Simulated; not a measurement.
# ScCl: the cost of one run

Program: an electronic-structure code. Level of theory: DFT PBEsol, scalar-relativistic. These are calculated values, not measurements.

**1. The starting structure**

Symmetry: R-3m, No. 166, trigonal system. The conventional cell has a = 3.473 Å, b = 3.473 Å, c = 26.710 Å, α = 90.00°, β = 90.00°, γ = 120.00°. Sc (site symmetry 3m) has 3 Cl at 2.59 Å in its first shell of neighbours. Around Cl (site symmetry 3m) lie 3 Sc at 2.59 Å.

As a file:

```
CELL_PARAMETERS angstrom
1.73650 1.00257 8.90333
-1.73650 1.00257 8.90333
0.00000 -2.00514 8.90333
ATOMIC_POSITIONS crystal
Sc 0.21370 0.21370 0.21370
Sc 0.78630 0.78630 0.78630
Cl 0.39140 0.39140 0.39140
Cl 0.60860 0.60860 0.60860
```

Atoms are numbered in the order of the input: Sc1, Sc2, Cl3, Cl4.

**2. The deformed structure**

Space group R-3m before, R-3m after.

**3. LAPW, all electrons**

File input.yaml:

```yaml
crystal:
  lattice:
    - [1.7712308331, 1.0226205983, 8.90333]
    - [-1.7712308331, 1.0226205983, 8.90333]
    - [0.0, -2.0452411967, 8.90333]
  atoms:
    - { symbol: Sc, position: [0.2137, 0.2137, 0.2137] }
    - { symbol: Sc, position: [0.7863, 0.7863, 0.7863] }
    - { symbol: Cl, position: [0.3914, 0.3914, 0.3914] }
    - { symbol: Cl, position: [0.6086, 0.6086, 0.6086] }
kpoints:
  mp_grid: { grid: [10, 10, 10] }
  band_path:
    path:
      - [0.0, 0.0, 0.0]
      - [0.5, 0.5, 0.5]
      - [0.8245383935, 0.1754616065, 0.5]
      - [0.5, -0.1754616065, 0.1754616065]
      - [0.5, 0.0, 0.0]
      - [0.0, 0.0, 0.0]
      - [0.3377308032, -0.3377308032, 0.0]
      - [0.6622691968, 0.0, 0.3377308032]
      - [0.5, 0.0, 0.5]
    npoints: 5
scf:
  occupations: { method: fermi_dirac, width: 0.02 }
hamiltonian:
  xc: pbesol
  pseudopotentials: { kind: all_electron, lapw: { basis_error: 0.001 } }
output:
  forces: true
  stress: true
  eigenvalues: true
```

Launch:

```bash
> dft run input.yaml --threads 1 --pin off --max-ram 4096MiB --backend cpu --events-out ev --progress --plain --runs-dir out
```

What time and memory should one allow on 1 thread of Arm Neoverse V2, shared host?

About 89 s, with a peak of 0.7 GiB.
